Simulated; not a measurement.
# Zr3Cl: a trial structure relaxed, part 2 of 2

Aim: relax Zr3Cl from this start, anti-AlF3 type (R-3c, No. 167), and see where it ends.

DFT PBE, scalar-relativistic, plane waves, PAW.

## (4) Full relaxation

Contents of input.yaml:

```yaml
crystal:
  lattice:
    - [2.9747696651, 1.7174840669, 5.6240939761]
    - [-2.9747696651, 1.7174840669, 5.6240939761]
    - [0.0, -3.4349681338, 5.6240939761]
  atoms:
    - { symbol: Zr, position: [0.5596071686, 0.9403928314, 0.25] }
    - { symbol: Zr, position: [0.25, 0.5596071686, 0.9403928314] }
    - { symbol: Zr, position: [0.9403928314, 0.25, 0.5596071686] }
    - { symbol: Zr, position: [0.4403928314, 0.0596071686, 0.75] }
    - { symbol: Zr, position: [0.75, 0.4403928314, 0.0596071686] }
    - { symbol: Zr, position: [0.0596071686, 0.75, 0.4403928314] }
    - { symbol: Cl, position: [0.0, 0.0, 0.0] }
    - { symbol: Cl, position: [0.5, 0.5, 0.5] }
basis:
  ecutwfc: 420
kpoints:
  mp_grid: { grid: [12, 12, 12] }
hamiltonian:
  xc: pbe
scf:
  occupations: { method: gaussian, width: 0.1 }
output:
  forces: true
  stress: true
  eigenvalues: true
relax:
  adjacent_minimum: "off"
  f_tol: 0.01
  max_steps: 80
  cell: { stress_tol: 0.05 }
```

Launch:

```console
> dft run input.yaml --threads 1 --pin off --max-ram 2560MiB --backend cpu --events-out ev --progress --plain --runs-dir out
```

Output:

```text
Warning: RAYON_NUM_THREADS=1 ignored (pool sized by the plan → 1); use --threads N
Engine: dft, aarch64-unknown-linux-gnu
Pseudopotentials: kind: paw
Pseudopotential: Zr, paw, valence charge 12, recommended cutoff 420 eV (normal), Zr.paw
Pseudopotential: Cl, paw, valence charge 7, recommended cutoff 420 eV (normal), Cl.paw
Functional definition: PBE
  parameter kappa = 0.804
  parameter beta = 0.06672455060314922
  exchange = pbe_x(kappa = kappa, mu = beta*pi^2/3)
  correlation = pbe_c(beta = beta)
Crystal: 8 atoms, lattice volume = 172.405 Å³
Basis set: ecut = 420 eV, 3319 PW (Γ), exchange–correlation on 90×90×90 points (8 copies of the dense FFT grid, shifted against one another)
Bands: 52, of which v1, the nominal top of the filled ones, is band 43 counted from 1 (42 counted from 0)
Symmetry: 12 space group operations
Space group: R-3c (ITA 167), of the structure as read, at distance tolerance 5.6e-5 Å
k-points: 189 of 1728
Non-local potential: Zr, projectors of the file, l = 0: 3, l = 1: 2, l = 2: 2, l = 3: 2
Non-local potential: Cl, projectors of the file, l = 0: 2, l = 1: 2, l = 2: 2
PAW form: soft (Blöchl's): semilocal exchange-correlation on the pseudo side does not see the compensation charge
PAW one-centre angular grid: Zr, 590 points (default); XC on 64 Gauss nodes
PAW one-centre angular grid: Cl, 110 points (default); XC on 64 Gauss nodes
Initial density: superposition of atomic densities (neutral atoms: chi_scale 0, normalization atom), corrected by the library's trained network
Initial wavefunctions: pseudopotential atomic-orbital guess
Functional: x = pbe(κ = 0.804, μ = 0.2195149727645171), c = pbe(β = 0.06672455060314922)
SCF iter   1: F=—  HF=-27264.531200 eV  |F-HF|=—  |Δ(HF+E_count)|=         —  Δρ=6.20e-3  dr2=1.32e-1  ethr=1.77e-3  ⟨swp⟩=6.3  Hψ=39624  notcnv=0
preconditioner: auto → Kerker (q_TF=auto, 2.430 Å⁻¹)  [metal: Δε(μ)=0.000 eV  Ē_g=4.961 eV  σ=0.100 eV  W_gap=0.00  n_scr=46 (ndim 8)  ℏωp=16.5 eV  f_vac=0.000  D(μ)=9.09/eV (n_scr^D=88)]
SCF iter   2: F=—  HF=-27264.508381 eV  |F-HF|=—  |Δ(HF+E_count)|=   2.28e-2  Δρ=3.65e-3  dr2=5.05e-2  ethr=1.53e-4  ⟨swp⟩=1.1  Hψ=11368  notcnv=0
SCF iter   3: F=—  HF=-27264.495148 eV  |F-HF|=—  |Δ(HF+E_count)|=   1.32e-2  Δρ=7.26e-4  dr2=1.01e-3  ethr=5.87e-5  ⟨swp⟩=2.0  Hψ=12709  notcnv=0
SCF iter   4: F=—  HF=-27264.494901 eV  |F-HF|=—  |Δ(HF+E_count)|=   2.47e-4  Δρ=1.55e-4  dr2=4.64e-5  ethr=1.17e-6  ⟨swp⟩=2.5  Hψ=16104  notcnv=0
SCF iter   5: F=—  HF=-27264.494936 eV  |F-HF|=—  |Δ(HF+E_count)|=   3.42e-5  Δρ=3.63e-5  dr2=2.23e-6  ethr=5.39e-8  ⟨swp⟩=2.0  Hψ=14647  notcnv=0  defer=5
SCF iter   6: F=—  HF=-27264.494936 eV  |F-HF|=—  |Δ(HF+E_count)|=   4.86e-8  Δρ=7.00e-6  dr2=1.09e-7  ethr=2.59e-9  ⟨swp⟩=2.6  Hψ=13577  notcnv=0  defer=7
SCF iter   7: F=-27264.494936 eV  HF=-27264.494936 eV  |F-HF|=9.46e-10  |Δ(HF+E_count)|=   4.73e-9  Δρ=1.73e-6  dr2=5.37e-9  ethr=1.16e-10  ⟨swp⟩=9.8  Hψ=34398  notcnv=0
SCF 1 converged in 7 iterations: F = -27264.494936 eV  dr2 = 5.37e-9
relax step   1: F+E_penalty+E_count = -27264.49493570 eV  Δ(F+E_penalty+E_count) = +0.000e0 eV  max|allowed force component| = 1.423e-2 eV/Å  Δτ_max = 0.0000 Å  P = -0.196 GPa  Ω = 172.405 Å³  (7 SCF iters, dr2 threshold 1.00e-7 eV, accepted)
Crystal: 8 atoms, lattice volume = 171.781 Å³
Initial density: handed on by an earlier stage of this run
Initial wavefunctions: those handed on with the density
iter 1 solved again at ethr=5.70e-7 eV; its pass at ethr=3.10e-3 eV (dr2=4.90e-4 eV) is discarded
SCF iter   1: F=—  HF=-27264.495089 eV  |F-HF|=—  |Δ(HF+E_count)|=         —  Δρ=3.58e-4  dr2=4.81e-4  ethr=5.70e-7  ⟨swp⟩=2.0  Hψ=42171  notcnv=0
preconditioner: auto → Kerker (q_TF=auto, 2.431 Å⁻¹)  [metal: Δε(μ)=0.001 eV  Ē_g=4.920 eV  σ=0.100 eV  W_gap=0.00  n_scr=46 (ndim 8)  ℏωp=16.5 eV  f_vac=0.000  D(μ)=9.06/eV (n_scr^D=88)]
SCF iter   2: F=—  HF=-27264.494997 eV  |F-HF|=—  |Δ(HF+E_count)|=   9.18e-5  Δρ=1.97e-4  dr2=1.47e-4  ethr=5.60e-7  ⟨swp⟩=1.0  Hψ=9828  notcnv=0
SCF iter   3: F=—  HF=-27264.494959 eV  |F-HF|=—  |Δ(HF+E_count)|=   3.81e-5  Δρ=3.56e-5  dr2=4.43e-6  ethr=1.70e-7  ⟨swp⟩=2.0  Hψ=11940  notcnv=0
SCF iter   4: F=—  HF=-27264.494995 eV  |F-HF|=—  |Δ(HF+E_count)|=   3.56e-5  Δρ=1.09e-5  dr2=2.10e-7  ethr=5.15e-9  ⟨swp⟩=2.0  Hψ=13093  notcnv=0
SCF iter   5: F=-27264.494995 eV  HF=-27264.494995 eV  |F-HF|=6.63e-9  |Δ(HF+E_count)|=   1.55e-8  Δρ=2.32e-6  dr2=1.40e-8  ethr=1.67e-10  ⟨swp⟩=5.0  Hψ=32816  notcnv=0
SCF 2 converged in 5 iterations: F = -27264.494995 eV  dr2 = 1.40e-8
relax step   2: F+E_penalty+E_count = -27264.49499457 eV  Δ(F+E_penalty+E_count) = -5.888e-5 eV  max|allowed force component| = 2.780e-2 eV/Å  Δτ_max = 0.0008 Å  P = +0.185 GPa  Ω = 171.781 Å³  energy of the carried Pulay correction = +8.015e-5 eV  (5 SCF iters, dr2 threshold 1.44e-7 eV, rejected (line search))
Crystal: 8 atoms, lattice volume = 172.147 Å³
iter 1 solved again at ethr=6.80e-7 eV; its pass at ethr=3.10e-3 eV (dr2=5.85e-4 eV) is discarded
SCF iter   1: F=—  HF=-27264.495462 eV  |F-HF|=—  |Δ(HF+E_count)|=         —  Δρ=3.48e-4  dr2=5.75e-4  ethr=6.80e-7  ⟨swp⟩=2.0  Hψ=38420  notcnv=0
preconditioner: auto → Kerker (q_TF=auto, 2.430 Å⁻¹)  [metal: Δε(μ)=0.001 eV  Ē_g=4.921 eV  σ=0.100 eV  W_gap=0.00  n_scr=46 (ndim 8)  ℏωp=16.5 eV  f_vac=0.000  D(μ)=9.08/eV (n_scr^D=88)]
SCF iter   2: F=—  HF=-27264.495363 eV  |F-HF|=—  |Δ(HF+E_count)|=   9.91e-5  Δρ=1.95e-4  dr2=1.96e-4  ethr=6.68e-7  ⟨swp⟩=1.0  Hψ=9828  notcnv=0
SCF iter   3: F=—  HF=-27264.495313 eV  |F-HF|=—  |Δ(HF+E_count)|=   4.97e-5  Δρ=2.55e-5  dr2=1.68e-6  ethr=2.28e-7  ⟨swp⟩=2.0  Hψ=11963  notcnv=0
SCF iter   4: F=—  HF=-27264.495348 eV  |F-HF|=—  |Δ(HF+E_count)|=   3.51e-5  Δρ=7.34e-6  dr2=1.26e-7  ethr=1.96e-9  ⟨swp⟩=2.0  Hψ=13216  notcnv=0
SCF iter   5: F=—  HF=-27264.495348 eV  |F-HF|=—  |Δ(HF+E_count)|=   1.88e-8  Δρ=1.49e-6  dr2=5.46e-9  ethr=1.46e-10  ⟨swp⟩=2.0  Hψ=12014  notcnv=0
SCF iter   6: F=—  HF=-27264.495348 eV  |F-HF|=—  |Δ(HF+E_count)|=  9.75e-10  Δρ=3.28e-7  dr2=1.84e-10  ethr=6.34e-12  ⟨swp⟩=2.6  Hψ=15853  notcnv=0
SCF iter   7: F=-27264.495348 eV  HF=-27264.495348 eV  |F-HF|=0.00e0  |Δ(HF+E_count)|=  7.28e-12  Δρ=7.64e-8  dr2=9.52e-12  ethr=1.00e-12  ⟨swp⟩=4.0  Hψ=30227  notcnv=0
SCF 3 converged in 7 iterations: F = -27264.495348 eV  dr2 = 9.52e-12
relax step   3: F+E_penalty+E_count = -27264.49534838 eV  Δ(F+E_penalty+E_count) = -4.127e-4 eV  max|allowed force component| = 7.514e-3 eV/Å  Δτ_max = 0.0013 Å  P = -0.036 GPa  Ω = 172.147 Å³  energy of the carried Pulay correction = +3.303e-5 eV  (7 SCF iters, accepted)
Crystal: 8 atoms, lattice volume = 172.116 Å³
iter 1 solved again at ethr=1.69e-7 eV; its pass at ethr=3.10e-3 eV (dr2=1.45e-4 eV) is discarded
SCF iter   1: F=—  HF=-27264.495410 eV  |F-HF|=—  |Δ(HF+E_count)|=         —  Δρ=1.95e-4  dr2=1.44e-4  ethr=1.69e-7  ⟨swp⟩=2.1  Hψ=42255  notcnv=0
preconditioner: auto → Kerker (q_TF=auto, 2.430 Å⁻¹)  [metal: Δε(μ)=0.002 eV  Ē_g=4.920 eV  σ=0.100 eV  W_gap=0.01  n_scr=46 (ndim 8)  ℏωp=16.5 eV  f_vac=0.000  D(μ)=9.05/eV (n_scr^D=88)]
SCF iter   2: F=—  HF=-27264.495386 eV  |F-HF|=—  |Δ(HF+E_count)|=   2.38e-5  Δρ=1.16e-4  dr2=5.45e-5  ethr=1.68e-7  ⟨swp⟩=1.0  Hψ=9828  notcnv=0
SCF iter   3: F=—  HF=-27264.495365 eV  |F-HF|=—  |Δ(HF+E_count)|=   2.10e-5  Δρ=1.78e-5  dr2=1.05e-6  ethr=6.33e-8  ⟨swp⟩=2.0  Hψ=11945  notcnv=0
SCF iter   4: F=—  HF=-27264.495406 eV  |F-HF|=—  |Δ(HF+E_count)|=   4.09e-5  Δρ=5.84e-6  dr2=4.69e-8  ethr=1.22e-9  ⟨swp⟩=2.0  Hψ=13111  notcnv=0
SCF iter   5: F=-27264.495406 eV  HF=-27264.495406 eV  |F-HF|=1.70e-9  |Δ(HF+E_count)|=   1.47e-9  Δρ=1.27e-6  dr2=3.90e-9  ethr=8.11e-12  ⟨swp⟩=4.2  Hψ=35287  notcnv=0
SCF 4 converged in 5 iterations: F = -27264.495406 eV  dr2 = 3.90e-9
relax step   4: F+E_penalty+E_count = -27264.49540623 eV  Δ(F+E_penalty+E_count) = -5.785e-5 eV  max|allowed force component| = 1.004e-3 eV/Å  Δτ_max = 0.0015 Å  P = -0.012 GPa  Ω = 172.116 Å³  energy of the carried Pulay correction = +3.711e-5 eV  (5 SCF iters, dr2 threshold 6.98e-9 eV, accepted)
Initial wavefunctions: pseudopotential atomic-orbital guess (no wavefunctions were taken with the density)
iter 1 solved again at ethr=3.29e-7 eV; its pass at ethr=3.10e-3 eV (dr2=2.83e-4 eV) is discarded
SCF iter   1: F=—  HF=-27264.495331 eV  |F-HF|=—  |Δ(HF+E_count)|=         —  Δρ=4.74e-6  dr2=7.99e-9  ethr=3.29e-7  ⟨swp⟩=3.2  Hψ=65314  notcnv=0
eigensolver tolerance schedule: the retry pair's looser diagonalisation over-reported the residual by 35430.94 of it (diagonalisation noise at an unbounded share of the residual, at the tolerance the schedule requests for it); recorded, not acted on — ethr = c·dr2/N_el stays at c = 1.0e-1
preconditioner: auto → Kerker (q_TF=auto, 2.430 Å⁻¹)  [metal: Δε(μ)=0.002 eV  Ē_g=4.919 eV  σ=0.100 eV  W_gap=0.01  n_scr=46 (ndim 8)  ℏωp=16.5 eV  f_vac=0.000  D(μ)=9.06/eV (n_scr^D=88)]
SCF iter   2: F=—  HF=-27264.495368 eV  |F-HF|=—  |Δ(HF+E_count)|=   3.68e-5  Δρ=2.52e-6  dr2=1.98e-9  ethr=9.29e-12  ⟨swp⟩=3.3  Hψ=25804  notcnv=0
SCF iter   3: F=—  HF=-27264.495368 eV  |F-HF|=—  |Δ(HF+E_count)|=   1.90e-8  Δρ=3.73e-7  dr2=1.90e-10  ethr=2.30e-12  ⟨swp⟩=3.0  Hψ=18842  notcnv=0
SCF iter   4: F=-27264.495368 eV  HF=-27264.495368 eV  |F-HF|=0.00e0  |Δ(HF+E_count)|=  1.82e-10  Δρ=1.52e-7  dr2=3.05e-11  ethr=1.00e-12  ⟨swp⟩=6.3  Hψ=33592  notcnv=0
SCF 5 converged in 4 iterations: F = -27264.495368 eV  dr2 = 3.05e-11
relax step   5: F+E_penalty+E_count = -27264.49536770 eV  Δ(F+E_penalty+E_count) = +3.853e-5 eV  max|allowed force component| = 9.763e-4 eV/Å  Δτ_max = 0.0000 Å  P = -0.012 GPa  Ω = 172.116 Å³  stress off target by 2.08e-2 GPa  SCF on the basis re-selected at this cell (its energy is not comparable with the rows above)  (4 SCF iters)
basis re-selected at this cell: Δ(F+E_penalty+E_count) = +3.853e-5 eV, ΔP = -0.000 GPa vs the last step (what re-selecting the basis moved, of the pressure what is left beyond the Pulay correction that the steps carried, after the strain that the cell walked since its last selection, with what the two solves' SCF thresholds leave and, on support functions, any second-order correction that the steps lacked; it is no measure of the basis error at this ecutwfc). This SCF's stress stands 2.08e-2 GPa from its target on what of the cell is left free (relax.cell.stress_tol is 5.00e-2 GPa) and its largest allowed force component is 9.76e-4 eV/Å (relax.f_tol is 1.00e-2 eV/Å): within both
SCF converged after 4 iterations
Free energy (F): -27264.495368 eV
Harris-Foulkes:  -27264.495368 eV  (|F-HF|=0.00e0)
Internal energy: -27264.450084 eV  (E = F + TS)
E sigma→0 (E₀):  -27264.472726 eV
Entropy (-TS):   -0.045283 eV (-5.660 meV/atom)
Fermi energy:    13.471199 eV
--- Per-component energies (eV) ---
  E_band       = -614.495616
  E_kinetic    = 2327.838525
  E_local      = -4323.243824  (includes V_loc(G=0)·N_el)
  E_nonlocal   = 537.596933
  E_hartree    = 1356.322273
  E_xc         = -1185.829306
  E_vxc        = -1392.489960  (∫ρ·V_xc dr)
  E_paw        = -19043.449465  (= ΣΔE_a)
  E_vpaw       = -476.841973  (= ΣTr[D̂ρ^β])
  E_aug_tail   = 0.000322  (compensation charges beyond the density's cutoff)
  E_ewald      = -6933.685543
  E_smearing   = -0.045283  (= −TS)
  E_closure    = 0.000000  (closes the sum)
  Σ components = -27264.495368   (vs F -27264.495368, Δ=0.00e0)
--- Forces (eV/Å), atoms counted from 1 ---
  atom   1  Zr    -0.00097627    -0.00000000    -0.00000000
  atom   2  Zr     0.00048813    -0.00084547    -0.00000000
  atom   3  Zr     0.00048813     0.00084547     0.00000000
  atom   4  Zr     0.00097627     0.00000000     0.00000000
  atom   5  Zr    -0.00048813     0.00084547     0.00000000
  atom   6  Zr    -0.00048813    -0.00084547    -0.00000000
  atom   7  Cl     0.00000000     0.00000000    -0.00000000
  atom   8  Cl     0.00000000    -0.00000000     0.00000000
  max |Σ_I F_I| component: 1.15e-17 eV/Å
--- Stress (GPa, compression-positive) ---
       -0.008334      -0.000000      -0.000000
       -0.000000      -0.008334       0.000000
       -0.000000       0.000000      -0.020811
  P = ⅓ Tr σ = -0.0125 GPa (-0.125 kbar)
--- Band table (eV; the first three rows and the last of 189) ---
  k-point 0: bands = ["-35.6845", "-35.6222", "-35.5984", "-35.5984", "-35.5931", "-35.5931", "-14.3108", "-14.0281", "-14.0281", "-13.8591", "-13.8584", "-13.8279", "-13.8210", "-13.8210", "-13.7706", "-13.7196", "-13.7196", "-13.5021", "-13.5021", "-13.4347", "-13.4347", "-13.4167", "-13.3987", "-13.3987", "-5.9687", "-5.3285", "4.8989", "4.8989", "4.9910", "5.7095", "5.8590", "5.8590", "9.3522", "11.8008", "11.8008", "11.9294", "12.2374", "12.5259", "12.5259", "12.8044", "12.9545", "13.2674", "13.2674", "13.3185", "13.8231", "13.8231", "13.9559", "13.9559", "14.4312", "14.7406", "14.7406", "15.2954"]
  k-point 1: bands = ["-35.6830", "-35.6220", "-35.5995", "-35.5988", "-35.5934", "-35.5932", "-14.3088", "-14.0400", "-14.0241", "-13.8705", "-13.8643", "-13.8387", "-13.8059", "-13.7880", "-13.7629", "-13.7223", "-13.7161", "-13.5044", "-13.5011", "-13.4411", "-13.4388", "-13.4173", "-13.4085", "-13.4001", "-5.9561", "-5.3394", "4.9051", "4.9120", "5.0098", "5.6967", "5.8366", "5.8379", "9.4236", "11.6646", "11.7696", "12.0692", "12.2237", "12.3716", "12.5731", "12.7168", "13.1264", "13.1686", "13.2661", "13.2972", "13.7982", "13.8349", "13.9366", "14.0751", "14.3653", "14.7003", "14.7423", "15.3279"]
  k-point 2: bands = ["-35.6788", "-35.6215", "-35.6022", "-35.5998", "-35.5943", "-35.5934", "-14.3019", "-14.0665", "-14.0135", "-13.8938", "-13.8808", "-13.8034", "-13.7899", "-13.7674", "-13.7411", "-13.7195", "-13.7014", "-13.5113", "-13.4988", "-13.4579", "-13.4551", "-13.4323", "-13.4175", "-13.4048", "-5.9199", "-5.3712", "4.9264", "4.9504", "5.0627", "5.6611", "5.7733", "5.7761", "9.6253", "11.5423", "11.6845", "12.1209", "12.1467", "12.1942", "12.5315", "12.7045", "13.0128", "13.1395", "13.1938", "13.4662", "13.8526", "13.8824", "13.9508", "14.1682", "14.2993", "14.6975", "14.7388", "15.3883"]
  k-point 188: bands = ["-35.6535", "-35.6535", "-35.5958", "-35.5958", "-35.5958", "-35.5958", "-14.1090", "-14.1090", "-13.9233", "-13.9233", "-13.9233", "-13.9233", "-13.8062", "-13.8062", "-13.6160", "-13.6160", "-13.6096", "-13.6096", "-13.6096", "-13.6096", "-13.4215", "-13.4215", "-13.4215", "-13.4215", "-5.6414", "-5.6414", "5.2795", "5.2795", "5.3441", "5.3441", "5.3441", "5.3441", "11.0061", "11.0061", "11.9498", "11.9498", "12.1136", "12.1136", "12.1136", "12.1136", "12.9419", "12.9419", "13.6597", "13.6597", "13.6597", "13.6597", "14.9252", "14.9252", "14.9252", "14.9252", "15.1925", "15.1925"]
--- Relaxed structure (4 steps of the walk, 3 accepted, 1 SCFs on fresh bases) ---
  F+E_penalty+E_count = -27264.49536770 eV   max|allowed force component| = 9.763e-4 eV/Å   (the final SCF, on the basis selected at the relaxed cell)
  cell:  # Å, volume = 172.1157 Å³
    - [2.9700181519581483, 1.714740779531112, 5.63263480297758]
    - [-2.9700181519581483, 1.714740779531112, 5.63263480297758]
    - [-3.243584208893744e-35, -3.4294815590622236, 5.63263480297758]
  atoms:
    - { symbol: Zr, position: [0.5600735474472293, 0.9399264525527706, 0.25] }
    - { symbol: Zr, position: [0.25, 0.5600735474472293, 0.9399264525527706] }
    - { symbol: Zr, position: [0.9399264525527706, 0.24999999999999994, 0.5600735474472293] }
    - { symbol: Zr, position: [0.4399264525527708, 0.0600735474472292, 0.75] }
    - { symbol: Zr, position: [0.7499999999999999, 0.43992645255277074, 0.060073547447229314] }
    - { symbol: Zr, position: [0.0600735474472292, 0.75, 0.4399264525527708] }
    - { symbol: Cl, position: [6.481341845288868e-21, -1.1741954317982257e-20, 5.260612472693448e-21] }
    - { symbol: Cl, position: [0.49999999999999994, 0.49999999999999994, 0.49999999999999994] }
```

Run time: 8.7 min. Hardware: 1 thread of Arm Neoverse V1, shared host; peak memory 1.3 GiB.

The steps of the relaxation:

```
step  energy from step 1 (eV/cell)  largest force component (eV/Å)  pressure (GPa)  volume (Å³)
   1                        0.0000                          0.0142           -0.20       172.41
   2                       -0.0001                          0.0278            0.19       171.78
   3                       -0.0004                          0.0075           -0.04       172.15
   4                       -0.0005                          0.0010           -0.01       172.12
   5                       -0.0004                          0.0010           -0.01       172.12
```

Step 1 is the start. Step 5 repeats the geometry before it on a plane-wave basis chosen anew for that cell, so its energy need not be comparable with the rows above. Step 2 was tried and not accepted.

Lengths and angles in the start's conventional setting:

|  | before | after | change |
| --- | --- | --- | --- |
| a (Å) | 5.950 | 5.940 | -0.2 % |
| b (Å) | 5.950 | 5.940 | -0.2 % |
| c (Å) | 16.872 | 16.898 | +0.2 % |
| volume (Å³/atom) | 21.55 | 21.51 | -0.2 % |
| shortest distance (Å) | 2.492 | 2.489 | -0.1 % |
| space group (0.01 Å) | R-3c | R-3c | same |

The run keeps the 12 symmetry operations of the start, so it could not have lowered the symmetry.

## (5) Changing settings: mixing.algorithm broyden, mixing.beta 0.9, mixing.ndim 2

Contents of input.yaml:

```yaml
crystal:
  lattice:
    - [2.970018152, 1.7147407795, 5.632634803]
    - [-2.970018152, 1.7147407795, 5.632634803]
    - [0.0, -3.4294815591, 5.632634803]
  atoms:
    - { symbol: Zr, position: [0.5600735474, 0.9399264526, 0.25] }
    - { symbol: Zr, position: [0.25, 0.5600735474, 0.9399264526] }
    - { symbol: Zr, position: [0.9399264526, 0.25, 0.5600735474] }
    - { symbol: Zr, position: [0.4399264526, 0.0600735474, 0.75] }
    - { symbol: Zr, position: [0.75, 0.4399264526, 0.0600735474] }
    - { symbol: Zr, position: [0.0600735474, 0.75, 0.4399264526] }
    - { symbol: Cl, position: [0.0, 0.0, 0.0] }
    - { symbol: Cl, position: [0.5, 0.5, 0.5] }
basis:
  ecutwfc: 420
kpoints:
  mp_grid: { grid: [12, 12, 12] }
hamiltonian:
  xc: pbe
scf:
  occupations: { method: gaussian, width: 0.1 }
  mixing: { algorithm: broyden, beta: 0.9, ndim: 2 }
output:
  forces: true
  eigenvalues: true
  stress: true
```

Launch:

```console
> dft run input.yaml --threads 1 --pin off --max-ram 2560MiB --backend cpu --events-out ev --progress --plain --runs-dir out
```

Output, cut to the lines that bear on the results:

```text
Warning: RAYON_NUM_THREADS=1 ignored (pool sized by the plan → 1); use --threads N
[...]
[... 4 set-up lines as earlier in the session ...]
[...]
Crystal: 8 atoms, lattice volume = 172.116 Å³
Basis set: ecut = 420 eV, 3319 PW (Γ), exchange–correlation on 90×90×90 points (8 copies of the dense FFT grid, shifted against one another)
Bands: 52, of which v1, the nominal top of the filled ones, is band 43 counted from 1 (42 counted from 0)
[... 2 set-up lines as earlier in the session ...]
k-points: 189 of 1728
[...]
SCF iter   1: F=—  HF=-27264.532016 eV  |F-HF|=—  |Δ(HF+E_count)|=         —  Δρ=6.22e-3  dr2=1.33e-1  ethr=1.77e-3  ⟨swp⟩=6.3  Hψ=39635  notcnv=0
[...]
Free energy (F): -27264.495368 eV
[...]
E sigma→0 (E₀):  -27264.472726 eV
Entropy (-TS):   -0.045283 eV (-5.660 meV/atom)
Fermi energy:    13.471197 eV
[...]
--- Forces (eV/Å), atoms counted from 1 ---
  atom   1  Zr    -0.00097566     0.00000000     0.00000000
  atom   2  Zr     0.00048783    -0.00084494    -0.00000000
  atom   3  Zr     0.00048783     0.00084494     0.00000000
  atom   4  Zr     0.00097566    -0.00000000     0.00000000
  atom   5  Zr    -0.00048783     0.00084494     0.00000000
  atom   6  Zr    -0.00048783    -0.00084494    -0.00000000
  atom   7  Cl     0.00000000    -0.00000000    -0.00000000
  atom   8  Cl     0.00000000     0.00000000     0.00000000
[...]
--- Stress (GPa, compression-positive) ---
       -0.008297       0.000000      -0.000000
        0.000000      -0.008297       0.000000
        0.000000       0.000000      -0.020839
  P = ⅓ Tr σ = -0.0125 GPa (-0.125 kbar)
--- Band table (eV; the first three rows and the last of 189) ---
[...]
```

It took 1.8 min on 1 thread of Arm Neoverse V1, shared host; peak memory 1.2 GiB.

```
    run     ending  energy change  pressure (GPa)  gap (eV)  force (eV/Å)  cycles     time
 step 4  converged              0             0.0      0.00          0.00       -  8.7 min
variant  converged   0.0 meV/atom             0.0      0.00          0.00       7  1.8 min
```

The changed mixing doesn't alter the result here (within 0.5 meV/atom).

## (6) Results

The summary covers parts 1 to 2. Changes of volume or cell count from the first structure of part 1.

Formation energies count from the elements, computed with the same settings in runs not shown here.

| quantity | value |
| --- | --- |
| cell (conventional) | a = 5.940 Å, b = 5.940 Å, c = 16.898 Å, α = 90.00°, β = 90.00°, γ = 120.00° |
| space group | R-3c (No. 167) |
| volume | 21.51 Å³/atom |
| gap on the mesh | none (metal) |
| formation energy from the elements | -0.322 eV/atom |

The space group stayed R-3c, and from the first guess the volume went from 20.40 to 21.51 Å³/atom. With -0.32 eV/atom it lies under the elements, which doesn't yet make it stable against other compounds of them.
